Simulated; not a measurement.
# CrI2: the cost of one run

Program: an electronic-structure code. Level of theory: DFT LDA+U (U_eff = 4 eV on Cr d), plane waves, PAW. These are calculated values, not measurements.

8 further runs of the same task are left out: 8 that didn't finish. Runs told in other sessions of the task aren't counted.

**1. Starting point**

Symmetry: Fm-3m, No. 225, cubic system. The conventional cell has a = 7.190 Å, b = 7.190 Å, c = 7.190 Å, α = 90.00°, β = 90.00°, γ = 90.00°. Cr (site symmetry m-3m) has 8 I at 3.11 Å in its first shell of neighbours. I (site symmetry -43m) has 4 Cr at 3.11 Å in its first shell of neighbours.

As a file:

```cif
data_structure
_symmetry_space_group_name_H-M 'Fm-3m'
_symmetry_Int_Tables_number 225
_cell_length_a 7.1903
_cell_length_b 7.1903
_cell_length_c 7.1903
_cell_angle_alpha 90.000
_cell_angle_beta 90.000
_cell_angle_gamma 90.000
_cell_volume 371.74
loop_
_atom_site_label
_atom_site_type_symbol
_atom_site_symmetry_multiplicity
_atom_site_Wyckoff_symbol
_atom_site_fract_x
_atom_site_fract_y
_atom_site_fract_z
_atom_site_occupancy
Cr1 Cr 4 a 0.00000 0.00000 0.00000 1
I1 I 8 c 0.75000 0.75000 0.25000 1
```

An earlier series on this cell reached its lowest free state from «ferromagnetic start, free, symmetry kept, no search», perhaps among other starts.

**2. No spin polarisation**

Contents of input.yaml:

```yaml
crystal:
  lattice:
    - [0.0, 3.5951417, 3.5951417]
    - [3.5951417, 0.0, 3.5951417]
    - [7.1902834, 7.1902834, 0.0]
  atoms:
    - { symbol: Cr, position: [0.0, 0.0, 0.0] }
    - { symbol: I, position: [0.25, 0.25, 0.125] }
    - { symbol: I, position: [0.75, 0.75, 0.375] }
    - { symbol: Cr, position: [0.0, 0.0, 0.5] }
    - { symbol: I, position: [0.25, 0.25, 0.625] }
    - { symbol: I, position: [0.75, 0.75, 0.875] }
basis:
  ecutwfc: 420
  ecutrho_ratio: 4
kpoints:
  mp_grid: { grid: [5, 5, 5] }
hamiltonian:
  xc: lda
  hubbard:
    sites: [{ site: 0, l: d, u_eff: 4.0 }, { site: 3, l: d, u_eff: 4.0 }]
scf:
  occupations: { method: gaussian, width: 0.05 }
  lower_state_search: "off"
  max_iter: 150
output:
  forces: true
  stress: true
  eigenvalues: true
  populations: true
  hubbard: { sites: [{ site: 0, l: d }, { site: 3, l: d }] }
```

Started as:

```bash
> dft run input.yaml --threads 4 --pin off --max-ram 6144MiB --backend cpu --events-out ev --progress --plain --runs-dir out
```

Q: Estimate wall time and peak memory on 4 threads of Arm Neoverse N1, shared host.

About 9.9 s, with a peak of 0.71 GiB.
